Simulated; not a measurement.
# Co3H: one candidate structure, part 2 of 3

Aim: relax Co3H from this start, ReO3 type (Pm-3m, No. 221), and see where it ends.

DFT PBE, scalar-relativistic, plane waves, PAW. Earlier steps stand in the parts before.

### Step 4. The relaxation

Contents of input.yaml:

```yaml
crystal:
  lattice:
    - [3.4944501393, 0.0, 0.0]
    - [0.0, 3.4944501393, 0.0]
    - [0.0, 0.0, 3.4944501393]
  atoms:
    - { symbol: Co, position: [0.5, 0.0, 0.0], spin: 1.7 }
    - { symbol: Co, position: [0.0, 0.5, 0.0], spin: 1.7 }
    - { symbol: Co, position: [0.0, 0.0, 0.5], spin: 1.7 }
    - { symbol: H, position: [0.0, 0.0, 0.0] }
basis:
  ecutwfc: 420
kpoints:
  mp_grid: { grid: [14, 14, 14] }
hamiltonian:
  xc: pbe
scf:
  occupations: { method: gaussian, width: 0.1 }
output:
  forces: true
  stress: true
  eigenvalues: true
  populations: true
magnetization:
  spin_polarized: true
relax:
  adjacent_minimum: "off"
  f_tol: 0.01
  max_steps: 80
  cell: { stress_tol: 0.05 }
```

Launch:

```sh
> dft run input.yaml --threads 1 --pin off --max-ram 2560MiB --backend cpu --events-out ev --progress --plain --runs-dir out
```

Output:

```text
Warning: RAYON_NUM_THREADS=1 ignored (pool sized by the plan → 1); use --threads N
Engine: dft, aarch64-unknown-linux-gnu
Pseudopotentials: kind: paw
Pseudopotential: Co, paw, valence charge 17, recommended cutoff 420 eV (normal), Co.paw
Pseudopotential: H, paw, valence charge 1, recommended cutoff 420 eV (normal), H.paw
Functional definition: PBE
  parameter kappa = 0.804
  parameter beta = 0.06672455060314922
  exchange = pbe_x(kappa = kappa, mu = beta*pi^2/3)
  correlation = pbe_c(beta = beta)
Crystal: 4 atoms, lattice volume = 42.671 Å³
Basis set: ecut = 420 eV, 847 PW (Γ), exchange–correlation on 48×48×48 points (8 copies of the dense FFT grid, shifted against one another)
Bands: 35, of which v1, the nominal top of the filled ones, is band 26 counted from 1 (25 counted from 0)
Symmetry: 48 space group operations
Space group: Pm-3m (ITA 221), of the structure as read, at distance tolerance 3.5e-5 Å
Magnetic group: BNS 221.92 (UNI 1594), of the structure as read, at distance tolerance 3.5e-5 Å
k-points: 120 of 2744
Non-local potential: Co, projectors of the file, l = 0: 3, l = 1: 2, l = 2: 3, l = 3: 1
Non-local potential: H, projectors of the file, l = 0: 2, l = 1: 1
PAW form: soft (Blöchl's): semilocal exchange-correlation on the pseudo side does not see the compensation charge
PAW one-centre angular grid: Co, 590 points (default); XC on 64 Gauss nodes
PAW one-centre angular grid: H, 110 points (default); XC on 64 Gauss nodes
Initial density: superposition of atomic densities (chi_scale 0.1, normalization cell)
Starting moments: Σ|m| = 5.1 μB on 3 of 4 sites
Initial wavefunctions: pseudopotential atomic-orbital guess
Functional: x = pbe(κ = 0.804, μ = 0.2195149727645171), c = pbe(β = 0.06672455060314922)
SCF iter   1: F=—  HF=-15390.260070 eV  |F-HF|=—  |Δ(HF+E_count)|=         —  Δρ=8.42e-2 (↑2.12e-2 ↓8.42e-2)  dr2=2.29e0  dr2_m=7.06e-1  M=5.374 μB ∫|m|=5.478 μB  β_m=0.30  ethr=3.10e-3  ⟨swp⟩=6.0  Hψ=29401  notcnv=0  defer=10
Mixer restart at iter 1: flushing history
preconditioner: auto → Kerker (q_TF=auto, 2.820 Å⁻¹)  [metal: Δε(μ)=0.004 eV  Ē_g=7.720 eV  σ=0.100 eV  W_gap=0.02  n_scr=18 (ndim 8)  ℏωp=30.1 eV  f_vac=0.004  D(μ)=5.70/eV (n_scr^D=80)]
spin=Collinear: Kerker preconditioning applied to the charge; magnetization (m = ρ↑ − ρ↓) channel mixes plain (no charge-response kernel on spin).
SCF iter   2: F=—  HF=-15389.895131 eV  |F-HF|=—  |Δ(HF+E_count)|=   3.65e-1  Δρ=3.89e-2 (↑3.42e-2 ↓3.89e-2)  dr2=4.87e-1  dr2_m=4.50e-1  M=5.362 μB ∫|m|=5.513 μB  β_m=0.42  ethr=3.10e-3  ⟨swp⟩=2.5  Hψ=13583  notcnv=0  defer=609
SCF iter   3: F=—  HF=-15391.174600 eV  |F-HF|=—  |Δ(HF+E_count)|=    1.28e0  Δρ=2.51e-2 (↑2.51e-2 ↓1.49e-2)  dr2=3.44e-1  dr2_m=1.13e-1  M=5.263 μB ∫|m|=5.484 μB  β_m=0.69  ethr=9.36e-4  ⟨swp⟩=2.1  Hψ=11219  notcnv=0  defer=602
SCF iter   4: F=—  HF=-15392.031275 eV  |F-HF|=—  |Δ(HF+E_count)|=   8.57e-1  Δρ=1.74e-2 (↑1.74e-2 ↓1.56e-2)  dr2=4.01e-1  dr2_m=2.60e-3  M=5.031 μB ∫|m|=5.368 μB  β_m=0.84  ethr=6.61e-4  ⟨swp⟩=2.1  Hψ=11432  notcnv=0  defer=603
SCF iter   5: F=—  HF=-15392.130049 eV  |F-HF|=—  |Δ(HF+E_count)|=   9.88e-2  Δρ=3.40e-3 (↑3.40e-3 ↓2.93e-3)  dr2=3.73e-2  dr2_m=3.11e-4  M=4.878 μB ∫|m|=5.274 μB  β_m=0.92  ethr=6.61e-4  ⟨swp⟩=2.1  Hψ=13837  notcnv=0  defer=600
SCF iter   6: F=—  HF=-15392.128303 eV  |F-HF|=—  |Δ(HF+E_count)|=         —  Δρ=3.24e-3 (↑1.28e-3 ↓3.24e-3)  dr2=4.47e-3  dr2_m=6.85e-4  M=4.833 μB ∫|m|=5.258 μB  β_m=0.92  ethr=7.17e-5  ⟨swp⟩=2.1  Hψ=13432  notcnv=0  defer=602
Mixer restart at iter 6: flushing history
SCF iter   7: F=—  HF=-15392.130495 eV  |F-HF|=—  |Δ(HF+E_count)|=   2.19e-3  Δρ=1.85e-3 (↑1.85e-3 ↓1.02e-3)  dr2=1.92e-3  dr2_m=1.05e-4  M=4.840 μB ∫|m|=5.263 μB  β_m=0.85  ethr=8.59e-6  ⟨swp⟩=2.8  Hψ=15212  notcnv=0  defer=597
SCF iter   8: F=—  HF=-15392.130034 eV  |F-HF|=—  |Δ(HF+E_count)|=   4.61e-4  Δρ=1.76e-3 (↑1.02e-3 ↓1.76e-3)  dr2=1.72e-3  dr2_m=7.31e-5  M=4.848 μB ∫|m|=5.270 μB  β_m=0.76  ethr=3.69e-6  ⟨swp⟩=2.0  Hψ=15040  notcnv=0  defer=601
SCF iter   9: F=—  HF=-15392.129811 eV  |F-HF|=—  |Δ(HF+E_count)|=   2.22e-4  Δρ=1.98e-4 (↑1.72e-4 ↓1.98e-4)  dr2=7.33e-5  dr2_m=2.22e-7  M=4.849 μB ∫|m|=5.271 μB  β_m=0.88  ethr=3.30e-6  ⟨swp⟩=2.1  Hψ=12224  notcnv=0  defer=595
SCF iter  10: F=—  HF=-15392.129819 eV  |F-HF|=—  |Δ(HF+E_count)|=   7.62e-6  Δρ=8.23e-5 (↑8.11e-5 ↓8.23e-5)  dr2=1.53e-5  dr2_m=6.98e-7  M=4.848 μB ∫|m|=5.271 μB  β_m=0.93  ethr=1.41e-7  ⟨swp⟩=1.9  Hψ=9394  notcnv=0  defer=596
SCF iter  11: F=—  HF=-15392.129825 eV  |F-HF|=—  |Δ(HF+E_count)|=   5.65e-6  Δρ=1.96e-5 (↑1.96e-5 ↓1.51e-5)  dr2=5.79e-7  dr2_m=2.48e-8  M=4.849 μB ∫|m|=5.272 μB  β_m=0.97  ethr=2.95e-8  ⟨swp⟩=2.0  Hψ=9417  notcnv=0  defer=596
SCF iter  12: F=—  HF=-15392.129825 eV  |F-HF|=—  |Δ(HF+E_count)|=   2.20e-7  Δρ=1.63e-5 (↑4.75e-6 ↓1.63e-5)  dr2=1.04e-7  dr2_m=1.79e-8  M=4.849 μB ∫|m|=5.272 μB  β_m=0.98  ethr=1.11e-9  ⟨swp⟩=2.4  Hψ=13602  notcnv=0  defer=596
SCF iter  13: F=—  HF=-15392.129825 eV  |F-HF|=—  |Δ(HF+E_count)|=   1.73e-8  Δρ=1.47e-6 (↑7.77e-7 ↓1.47e-6)  dr2=5.19e-10  dr2_m=2.56e-10  M=4.849 μB ∫|m|=5.272 μB  β_m=0.99  ethr=2.00e-10  ⟨swp⟩=2.0  Hψ=11105  notcnv=0  defer=596
SCF iter  14: F=-15392.129825 eV  HF=-15392.129825 eV  |F-HF|=4.49e-10  |Δ(HF+E_count)|=  2.96e-10  Δρ=1.13e-6 (↑3.78e-7 ↓1.13e-6)  dr2=6.08e-10  dr2_m=7.13e-11  M=4.849 μB ∫|m|=5.272 μB  ethr=1.00e-12  ⟨swp⟩=6.8  Hψ=30400  notcnv=0
SCF 1 converged in 14 iterations: F = -15392.129825 eV  dr2 = 6.08e-10
relax step   1: F+E_penalty+E_count = -15392.12982487 eV  Δ(F+E_penalty+E_count) = +0.000e0 eV  max|allowed force component| = 3.706e-29 eV/Å  Δτ_max = 0.0000 Å  P = -0.131 GPa  Ω = 42.671 Å³  (14 SCF iters, dr2 threshold 1.00e-7 eV, accepted)
Crystal: 4 atoms, lattice volume = 42.651 Å³
Initial density: handed on by an earlier stage of this run
Starting moments: Σ|m| = 5.1 μB on 3 of 4 sites; this step starts from the density that it was given
Initial wavefunctions: those handed on with the density
iter 1 solved again at ethr=6.42e-9 eV; its pass at ethr=3.10e-3 eV (dr2=3.34e-6 eV) is discarded
SCF iter   1: F=—  HF=-15392.129863 eV  |F-HF|=—  |Δ(HF+E_count)|=         —  Δρ=6.86e-5 (↑5.85e-5 ↓6.86e-5)  dr2=4.49e-6  dr2_m=3.57e-8  M=4.849 μB ∫|m|=5.271 μB  β_m=0.65  ethr=6.42e-9  ⟨swp⟩=2.0  Hψ=35727  notcnv=0
preconditioner: auto → none  [metal: Δε(μ)=0.005 eV  Ē_g=8.104 eV  σ=0.100 eV  W_gap=0.03  n_scr=6 (ndim 8)  ℏωp=30.1 eV  f_vac=0.028  D(μ)=4.80/eV (n_scr^D=80)]
SCF iter   2: F=—  HF=-15392.129862 eV  |F-HF|=—  |Δ(HF+E_count)|=   4.68e-7  Δρ=9.47e-5 (↑9.47e-5 ↓8.43e-5)  dr2=6.91e-6  dr2_m=1.52e-8  M=4.849 μB ∫|m|=5.271 μB  β_m=0.30  ethr=6.42e-9  ⟨swp⟩=2.0  Hψ=14756  notcnv=0
SCF iter   3: F=—  HF=-15392.129861 eV  |F-HF|=—  |Δ(HF+E_count)|=   1.26e-6  Δρ=9.32e-6 (↑8.86e-6 ↓9.32e-6)  dr2=5.93e-8  dr2_m=8.57e-9  M=4.849 μB ∫|m|=5.271 μB  β_m=0.47  ethr=6.42e-9  ⟨swp⟩=3.0  Hψ=15281  notcnv=0
SCF iter   4: F=—  HF=-15392.129862 eV  |F-HF|=—  |Δ(HF+E_count)|=   5.99e-7  Δρ=1.63e-5 (↑4.05e-6 ↓1.63e-5)  dr2=6.32e-8  dr2_m=3.28e-8  M=4.849 μB ∫|m|=5.271 μB  β_m=0.47  ethr=1.14e-10  ⟨swp⟩=2.4  Hψ=13855  notcnv=0
SCF iter   5: F=—  HF=-15392.129862 eV  |F-HF|=—  |Δ(HF+E_count)|=   2.80e-7  Δρ=1.29e-5 (↑5.25e-6 ↓1.29e-5)  dr2=2.35e-8  dr2_m=3.09e-8  M=4.849 μB ∫|m|=5.271 μB  β_m=0.74  ethr=1.14e-10  ⟨swp⟩=2.0  Hψ=11526  notcnv=0
SCF iter   6: F=—  HF=-15392.129862 eV  |F-HF|=—  |Δ(HF+E_count)|=   3.09e-7  Δρ=4.32e-6 (↑3.20e-6 ↓4.32e-6)  dr2=1.40e-8  dr2_m=4.16e-10  M=4.848 μB ∫|m|=5.271 μB  β_m=0.87  ethr=4.53e-11  ⟨swp⟩=3.0  Hψ=17087  notcnv=0
SCF iter   7: F=-15392.129862 eV  HF=-15392.129862 eV  |F-HF|=3.74e-9  |Δ(HF+E_count)|=   3.18e-8  Δρ=2.69e-6 (↑1.49e-6 ↓2.69e-6)  dr2=4.30e-9  dr2_m=1.85e-10  M=4.848 μB ∫|m|=5.271 μB  ethr=2.70e-11  ⟨swp⟩=1.7  Hψ=26694  notcnv=0
SCF 2 converged in 7 iterations: F = -15392.129862 eV  dr2 = 4.30e-9
relax step   2: F+E_penalty+E_count = -15392.12986227 eV  Δ(F+E_penalty+E_count) = -3.740e-5 eV  max|allowed force component| = 6.363e-29 eV/Å  Δτ_max = 0.0000 Å  P = -0.062 GPa  Ω = 42.651 Å³  energy of the carried Pulay correction = +2.517e-5 eV  (7 SCF iters, dr2 threshold 4.32e-8 eV, accepted)
Crystal: 4 atoms, lattice volume = 42.633 Å³
iter 1 solved again at ethr=5.42e-9 eV; its pass at ethr=3.10e-3 eV (dr2=2.82e-6 eV) is discarded
SCF iter   1: F=—  HF=-15392.129889 eV  |F-HF|=—  |Δ(HF+E_count)|=         —  Δρ=6.28e-5 (↑5.40e-5 ↓6.28e-5)  dr2=3.78e-6  dr2_m=2.79e-8  M=4.848 μB ∫|m|=5.270 μB  β_m=0.65  ethr=5.42e-9  ⟨swp⟩=2.0  Hψ=35722  notcnv=0
preconditioner: auto → none  [metal: Δε(μ)=0.005 eV  Ē_g=8.107 eV  σ=0.100 eV  W_gap=0.03  n_scr=6 (ndim 8)  ℏωp=30.1 eV  f_vac=0.028  D(μ)=4.80/eV (n_scr^D=80)]
SCF iter   2: F=—  HF=-15392.129889 eV  |F-HF|=—  |Δ(HF+E_count)|=   3.95e-7  Δρ=8.69e-5 (↑8.69e-5 ↓7.68e-5)  dr2=5.77e-6  dr2_m=1.33e-8  M=4.848 μB ∫|m|=5.270 μB  β_m=0.30  ethr=5.42e-9  ⟨swp⟩=2.0  Hψ=14756  notcnv=0
SCF iter   3: F=—  HF=-15392.129887 eV  |F-HF|=—  |Δ(HF+E_count)|=   1.07e-6  Δρ=8.22e-6 (↑7.96e-6 ↓8.22e-6)  dr2=4.78e-8  dr2_m=6.60e-9  M=4.848 μB ∫|m|=5.270 μB  β_m=0.47  ethr=5.42e-9  ⟨swp⟩=3.0  Hψ=15287  notcnv=0
SCF iter   4: F=—  HF=-15392.129888 eV  |F-HF|=—  |Δ(HF+E_count)|=   4.63e-7  Δρ=1.44e-5 (↑3.56e-6 ↓1.44e-5)  dr2=4.90e-8  dr2_m=2.53e-8  M=4.848 μB ∫|m|=5.270 μB  β_m=0.47  ethr=9.19e-11  ⟨swp⟩=2.4  Hψ=13498  notcnv=0
SCF iter   5: F=—  HF=-15392.129888 eV  |F-HF|=—  |Δ(HF+E_count)|=   1.91e-7  Δρ=1.17e-5 (↑4.41e-6 ↓1.17e-5)  dr2=2.10e-8  dr2_m=2.41e-8  M=4.848 μB ∫|m|=5.270 μB  β_m=0.73  ethr=9.19e-11  ⟨swp⟩=2.0  Hψ=11319  notcnv=0
SCF iter   6: F=—  HF=-15392.129888 eV  |F-HF|=—  |Δ(HF+E_count)|=   2.72e-7  Δρ=3.52e-6 (↑2.74e-6 ↓3.52e-6)  dr2=9.65e-9  dr2_m=2.73e-10  M=4.847 μB ∫|m|=5.269 μB  β_m=0.87  ethr=4.03e-11  ⟨swp⟩=3.0  Hψ=16972  notcnv=0
SCF iter   7: F=-15392.129888 eV  HF=-15392.129888 eV  |F-HF|=3.27e-9  |Δ(HF+E_count)|=   2.24e-8  Δρ=2.57e-6 (↑1.35e-6 ↓2.57e-6)  dr2=3.82e-9  dr2_m=1.89e-10  M=4.847 μB ∫|m|=5.270 μB  ethr=1.86e-11  ⟨swp⟩=2.0  Hψ=27398  notcnv=0
SCF 3 converged in 7 iterations: F = -15392.129888 eV  dr2 = 3.82e-9
relax step   3: F+E_penalty+E_count = -15392.12988844 eV  Δ(F+E_penalty+E_count) = -2.616e-5 eV  max|allowed force component| = 3.275e-29 eV/Å  Δτ_max = 0.0000 Å  P = +0.000 GPa  Ω = 42.633 Å³  energy of the carried Pulay correction = +4.784e-5 eV  (7 SCF iters, dr2 threshold 9.71e-9 eV, accepted)
Initial wavefunctions: pseudopotential atomic-orbital guess (no wavefunctions were taken with the density)
iter 1 solved again at ethr=3.79e-8 eV; its pass at ethr=3.10e-3 eV (dr2=1.97e-5 eV) is discarded
SCF iter   1: F=—  HF=-15392.129838 eV  |F-HF|=—  |Δ(HF+E_count)|=         —  Δρ=5.31e-6 (↑2.76e-6 ↓5.31e-6)  dr2=6.14e-9  dr2_m=9.91e-10  M=4.847 μB ∫|m|=5.270 μB  β_m=0.65  ethr=3.79e-8  ⟨swp⟩=4.0  Hψ=56470  notcnv=0
preconditioner: auto → none  [metal: Δε(μ)=0.005 eV  Ē_g=8.107 eV  σ=0.100 eV  W_gap=0.03  n_scr=6 (ndim 8)  ℏωp=30.1 eV  f_vac=0.028  D(μ)=4.79/eV (n_scr^D=80)]
SCF iter   2: F=—  HF=-15392.129835 eV  |F-HF|=—  |Δ(HF+E_count)|=   2.04e-6  Δρ=2.09e-6 (↑2.09e-6 ↓1.38e-6)  dr2=2.90e-9  dr2_m=1.31e-10  M=4.847 μB ∫|m|=5.270 μB  β_m=0.48  ethr=1.18e-11  ⟨swp⟩=2.9  Hψ=16181  notcnv=0
SCF iter   3: F=—  HF=-15392.129835 eV  |F-HF|=—  |Δ(HF+E_count)|=   1.24e-9  Δρ=1.63e-6 (↑1.63e-6 ↓1.39e-6)  dr2=1.25e-9  dr2_m=2.18e-11  M=4.847 μB ∫|m|=5.270 μB  β_m=0.44  ethr=5.58e-12  ⟨swp⟩=2.0  Hψ=14725  notcnv=0
SCF iter   4: F=—  HF=-15392.129835 eV  |F-HF|=—  |Δ(HF+E_count)|=  3.64e-12  Δρ=5.01e-7 (↑3.56e-7 ↓5.01e-7)  dr2=4.88e-11  dr2_m=6.05e-11  M=4.847 μB ∫|m|=5.270 μB  β_m=0.72  ethr=2.41e-12  ⟨swp⟩=2.2  Hψ=11874  notcnv=0
SCF iter   5: F=—  HF=-15392.129835 eV  |F-HF|=—  |Δ(HF+E_count)|=  5.46e-10  Δρ=5.66e-7 (↑1.77e-7 ↓5.66e-7)  dr2=6.71e-11  dr2_m=4.85e-11  M=4.847 μB ∫|m|=5.270 μB  β_m=0.86  ethr=1.00e-12  ⟨swp⟩=1.0  Hψ=8410  notcnv=0
SCF iter   6: F=—  HF=-15392.129835 eV  |F-HF|=—  |Δ(HF+E_count)|=  3.24e-10  Δρ=2.45e-7 (↑1.10e-7 ↓2.45e-7)  dr2=3.16e-11  dr2_m=3.55e-12  M=4.847 μB ∫|m|=5.270 μB  β_m=0.85  ethr=1.00e-12  ⟨swp⟩=2.6  Hψ=14245  notcnv=0
SCF iter   7: F=-15392.129835 eV  HF=-15392.129835 eV  |F-HF|=2.00e-11  |Δ(HF+E_count)|=  6.00e-11  Δρ=2.67e-7 (↑7.35e-8 ↓2.67e-7)  dr2=3.12e-11  dr2_m=4.92e-12  M=4.847 μB ∫|m|=5.270 μB  ethr=1.00e-12  ⟨swp⟩=3.0  Hψ=26615  notcnv=0
SCF 4 converged in 7 iterations: F = -15392.129835 eV  dr2 = 3.12e-11
relax step   4: F+E_penalty+E_count = -15392.12983548 eV  Δ(F+E_penalty+E_count) = +5.296e-5 eV  max|allowed force component| = 3.151e-29 eV/Å  Δτ_max = 0.0000 Å  P = -0.000 GPa  Ω = 42.633 Å³  stress off target by 1.73e-4 GPa  SCF on the basis re-selected at this cell (its energy is not comparable with the rows above)  (7 SCF iters)
basis re-selected at this cell: Δ(F+E_penalty+E_count) = +5.296e-5 eV, ΔP = -0.001 GPa vs the last step (what re-selecting the basis moved, of the pressure what is left beyond the Pulay correction that the steps carried, after the strain that the cell walked since its last selection, with what the two solves' SCF thresholds leave and, on support functions, any second-order correction that the steps lacked; it is no measure of the basis error at this ecutwfc). This SCF's stress stands 1.73e-4 GPa from its target on what of the cell is left free (relax.cell.stress_tol is 5.00e-2 GPa) and its largest allowed force component is 3.15e-29 eV/Å (relax.f_tol is 1.00e-2 eV/Å): within both
SCF converged after 7 iterations
Magnetization: 4.8472 μB (28.4236 up, 23.5764 down)
Absolute magnetization: 5.2698 μB (∫|ρ↑−ρ↓|, with the PAW one-centre terms)
Spin contamination: 0.0837 ħ² per cell (⟨S²⟩ above its minimum at these occupations)
Per-site moments (μB) at R_I (Å): [(1.527867241716876, 0.7205137960556653), (1.527867241716876, 0.7205137960556653), (1.527867241716877, 0.7205137960556653), (-0.02228576139890833, 0.7205137960556653)]
Free energy (F): -15392.129835 eV
Harris-Foulkes:  -15392.129835 eV  (|F-HF|=2.00e-11)
Internal energy: -15392.105860 eV  (E = F + TS)
E sigma→0 (E₀):  -15392.117848 eV
Entropy (-TS):   -0.023975 eV (-5.994 meV/atom)
Fermi energy:    13.923586 eV
--- Per-component energies (eV) ---
  E_band       = -971.549768
  E_kinetic    = 1373.090242
  E_local      = -10235.328461  (includes V_loc(G=0)·N_el)
  E_nonlocal   = 1375.387342
  E_hartree    = 4309.037254
  E_xc         = -483.083556
  E_vxc        = -623.260392  (∫ρ·V_xc dr)
  E_paw        = -4553.537590  (= ΣΔE_a)
  E_vpaw       = -1479.511343  (= ΣTr[D̂ρ^β])
  E_aug_tail   = -0.000945  (compensation charges beyond the density's cutoff)
  E_ewald      = -7177.670146
  E_smearing   = -0.023975  (= −TS)
  E_closure    = 0.000000  (closes the sum)
  Σ components = -15392.129835   (vs F -15392.129835, Δ=0.00e0)
--- Forces (eV/Å), atoms counted from 1 ---
  atom   1  Co    -0.00000000     0.00000000     0.00000000
  atom   2  Co     0.00000000     0.00000000    -0.00000000
  atom   3  Co     0.00000000     0.00000000     0.00000000
  atom   4  H      0.00000000    -0.00000000    -0.00000000
  max |Σ_I F_I| component: 1.99e-29 eV/Å
--- Stress (GPa, compression-positive) ---
       -0.000173       0.000000       0.000000
        0.000000      -0.000173      -0.000000
        0.000000      -0.000000      -0.000173
  P = ⅓ Tr σ = -0.0002 GPa (-0.002 kbar)
--- Band table (eV; the first three rows and the last of 240) ---
  k-point 0 ↑: bands = ["-82.1430", "-82.0823", "-82.0823", "-45.5180", "-45.5180", "-45.5180", "-45.3512", "-45.3512", "-45.3512", "-45.2825", "-45.2825", "-45.2825", "2.7236", "8.2317", "9.8452", "9.8452", "9.8452", "10.2408", "10.2408", "12.0752", "12.0752", "12.0752", "12.5612", "12.5612", "13.3501", "13.5217", "13.5217", "13.5217", "17.2606", "17.2606", "17.2606", "20.1257", "23.3711", "23.3711", "29.6933"]
  k-point 1 ↑: bands = ["-82.1423", "-82.0829", "-82.0822", "-45.5163", "-45.5163", "-45.5153", "-45.3516", "-45.3516", "-45.3513", "-45.2856", "-45.2837", "-45.2837", "2.7729", "8.2756", "9.8566", "9.8678", "9.8678", "10.2424", "10.2773", "12.0619", "12.0628", "12.0628", "12.5226", "12.5618", "13.3252", "13.4155", "13.4155", "13.5218", "16.7670", "17.4210", "17.4210", "20.3292", "23.3871", "23.7513", "28.9048"]
  k-point 2 ↑: bands = ["-82.1403", "-82.0848", "-82.0821", "-45.5116", "-45.5116", "-45.5074", "-45.3530", "-45.3530", "-45.3516", "-45.2948", "-45.2870", "-45.2870", "2.9154", "8.4046", "9.8892", "9.9353", "9.9353", "10.2456", "10.3836", "12.0237", "12.0237", "12.0239", "12.4085", "12.5632", "13.1478", "13.1478", "13.2517", "13.5219", "15.7361", "17.8525", "17.8525", "20.5794", "23.4356", "24.8037", "27.8502"]
  k-point 119 ↓: bands = ["-80.0940", "-80.0940", "-80.0940", "-43.7946", "-43.4654", "-43.4654", "-43.4654", "-43.4489", "-43.4489", "-43.2531", "-43.2531", "-43.2531", "6.9009", "10.0839", "10.0839", "10.0839", "10.9917", "12.7189", "12.7189", "12.7189", "13.6931", "13.6931", "13.6931", "14.5316", "14.5316", "15.0419", "15.0419", "15.0419", "15.5835", "15.5835", "15.5835", "20.2837", "20.2837", "20.2837", "22.1464"]
--- Relaxed structure (3 steps of the walk, 3 accepted, 1 SCFs on fresh bases) ---
  F+E_penalty+E_count = -15392.12983548 eV   max|allowed force component| = 3.151e-29 eV/Å   (the final SCF, on the basis selected at the relaxed cell)
  cell:  # Å, volume = 42.6329 Å³
    - [3.4934002233001955, 2.728400754548584e-34, 8.024708101613482e-36]
    - [2.5679065925163143e-34, 3.4934002233001955, -2.5679065925163143e-34]
    - [8.024708101613482e-36, -2.5679065925163143e-34, 3.4934002233001955]
  atoms:
    - { symbol: Co, position: [0.5, 5.6064821684896007e-39, 6.26579571942801e-48] }
    - { symbol: Co, position: [-1.6819446620980347e-38, 0.5, -2.090102003292097e-48] }
    - { symbol: Co, position: [-3.027500390711713e-38, -1.2334260850976595e-38, 0.5] }
    - { symbol: H, position: [2.3547225248907705e-38, -7.849075084753229e-39, -8.970371526178181e-39] }
--- Löwdin populations: 4 sites ---
  site symbol       q [e]    m [muB]
     0     Co     16.7483     1.6657
     1     Co     16.7483     1.6657
     2     Co     16.7483     1.6657
     3      H      1.2212    -0.0113
  spilling = 0.010267 (of n_electrons = 52.000000)
```

It took 71 s on 1 thread of Arm Neoverse V2, shared host; peak memory 0.52 GiB.

Relaxation path:

| step | energy from step 1 (eV/cell) | largest force component (eV/Å) | pressure (GPa) | volume (Å³) |
| --- | --- | --- | --- | --- |
| 1 | 0.0000 | 0.0000 | -0.13 | 42.67 |
| 2 | 0.0000 | 0.0000 | -0.06 | 42.65 |
| 3 | -0.0001 | 0.0000 | 0.00 | 42.63 |
| 4 | 0.0000 | 0.0000 | 0.00 | 42.63 |

Step 1 is the start. Step 4 repeats the geometry before it on a plane-wave basis chosen anew for that cell, so its energy need not be comparable with the rows above.

|  | before | after | change |
| --- | --- | --- | --- |
| a (Å) | 3.494 | 3.493 | 0.0 % |
| b (Å) | 3.494 | 3.493 | 0.0 % |
| c (Å) | 3.494 | 3.493 | 0.0 % |
| volume (Å³/atom) | 10.67 | 10.66 | -0.1 % |
| shortest distance (Å) | 1.747 | 1.747 | 0.0 % |
| space group (0.01 Å) | Pm-3m | Pm-3m | same |

Forces and stress were held to the start's 48 operations: a distortion of lower symmetry was not tested.

Site by site:

| atom | moment in the atom's sphere (μB) | Löwdin electrons |
| --- | --- | --- |
| Co1 | 1.53 | 16.75 |
| Co2 | 1.53 | 16.75 |
| Co3 | 1.53 | 16.75 |
| H4 | -0.02 | 1.22 |

The Löwdin counts miss 0.53 of the 52 electrons, which the atomic orbitals do not span, so they are no charges.

(Continued in part 3 of 3.)
